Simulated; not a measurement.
# InH2O (SMILES [OH][InH]): U-revPBE/STO-3G

What is the electronic atomisation energy of InH2O at U-revPBE/STO-3G? 

The results are computed with an electronic-structure code.

46 further runs of the same task are left out: 8 that didn't finish, 38 set aside as unsound or not needed.

## (1) Starting point

InH2O: 4 atoms, total charge 0, spin state doublet. As SMILES, `[OH][InH]`. Geometry: relaxed at PBE0-D4/def2-TZVP.

Bond lengths: O1–In2 2.003 Å, O1–H3 0.960 Å, In2–H4 1.767 Å. Angles: O1–In2–H4 113.8°, In2–O1–H3 115.0°.

## (2) A single-point energy at U-revPBE/STO-3G

Contents of in.yaml:

```yaml
basis:
  gaussian: {orbitals: STO-3G}
crystal:
  periodic: [false, false, false]
  atoms:
    - {symbol: O, position_ang: [-0.298400, -1.020600, 0.295000]}
    - {symbol: In, position_ang: [0.563900, 0.746600, -0.088500]}
    - {symbol: H, position_ang: [0.236800, -1.629400, 0.809100]}
    - {symbol: H, position_ang: [-0.446700, 1.843000, -1.036000]}
accuracy: high
hamiltonian: {xc: {name: revPBE}}
magnetization: {spin_polarized: true, initial_magnetization: 1}
```

The run is started by

```bash
$ dft run in.yaml --threads 1 --pin off --max-ram 2610MiB --events-out events.jsonl --progress --plain --runs-dir runs
```

The program printed:

```text
Warning: RAYON_NUM_THREADS=1 ignored (pool sized by the plan → 1); use --threads N
Functional definition: revPBE
  name "revPBE"
  parameter kappa = 1.245
  parameter beta = 0.06672455060314922
  exchange = pbe_x(kappa = kappa, mu = beta*pi^2/3)
  correlation = pbe_c(beta = beta)
617 factors; integrals over basis functions are off by at most 3.9e-9 eV
mean field evaluation 1: about -156726.6291 eV, gradient 2.4e1 eV
mean field evaluation 2: about -156657.3642 eV, gradient 9.4e1 eV
mean field evaluation 4: about -156732.4545 eV, gradient 3.3e0 eV
mean field evaluation 8: about -156732.5109 eV, gradient 1.3e-1 eV
mean field evaluation 16: about -156732.5112 eV, gradient 9.0e-6 eV
mean field -156732.51120038 eV, -5759.8135495022 hartree, gradient 5.0e-8 eV, S^2 0.752320; 0 other end points of the search recorded, 0 dependent functions left out
reference -156732.51120280 eV, -5759.8135495910 hartree; 30, 29 occupied and 4, 5 virtual orbitals, 617 factors
Total energy: -156732.51120280 eV, -5759.8135495910 hartree
```

Run time: 2.5 s. Hardware: 1 thread of Arm Neoverse V2, shared host; peak memory 0.13 GiB.

## (3) The H atom at the same level

Contents of in.yaml:

```yaml
crystal:
  periodic: [false, false, false]
  atoms:
    - {symbol: H, position_ang: [0.000000, 0.000000, 0.000000]}
basis:
  gaussian:
    orbitals: STO-3G
magnetization:
  spin_polarized: true
  initial_magnetization: 1
hamiltonian:
  xc: {name: revPBE}
accuracy: high
```

Run the same way, it converges to -0.47010 Eh (log not shown).

## (4) The In atom at the same level

Contents of run.yaml:

```yaml
crystal:
  periodic: [false, false, false]
  atoms:
    - {symbol: In, position_ang: [0.000000, 0.000000, 0.000000]}
basis:
  gaussian: {orbitals: STO-3G}
magnetization: {spin_polarized: true, initial_magnetization: 1}
hamiltonian: {xc: {name: revPBE}}
accuracy: high
```

Run the same way, it converges to -5684.37539 Eh (log not shown).

## (5) The O atom, same level

Contents of input.yaml:

```yaml
crystal:
  periodic: [false, false, false]
  atoms:
    - {symbol: O, position_ang: [0.000000, 0.000000, 0.000000]}
basis:
  gaussian: {orbitals: STO-3G}
magnetization: {spin_polarized: true, initial_magnetization: 2}
hamiltonian: {xc: {name: revPBE}}
accuracy: high
```

Run the same way, it converges to -74.01699 Eh (log not shown).

## (6) Outcome

At U-revPBE/STO-3G:

| quantity | value |
| --- | --- |
| molecule: total energy | -5759.81355 Eh |
| molecule: ⟨S²⟩ | 0.752 |
| H atom: total energy | -0.47010 Eh |
| H atom: ⟨S²⟩ | 0.750 |
| In atom: total energy | -5684.37539 Eh |
| In atom: ⟨S²⟩ | 0.750 |
| O atom: total energy | -74.01699 Eh |
| O atom: ⟨S²⟩ | 2.000 |
| electronic atomisation energy | 13.088 eV |

Taking the molecule apart into free atoms costs 13.09 eV (302 kcal/mol), before zero-point energy and without spin-orbit coupling. In a minimal basis such a difference can be off by several eV, whatever the method. Relativity is left out (molecule) although the molecule holds a heavy atom. Relativity is left out (In atom) although the molecule holds a heavy atom.
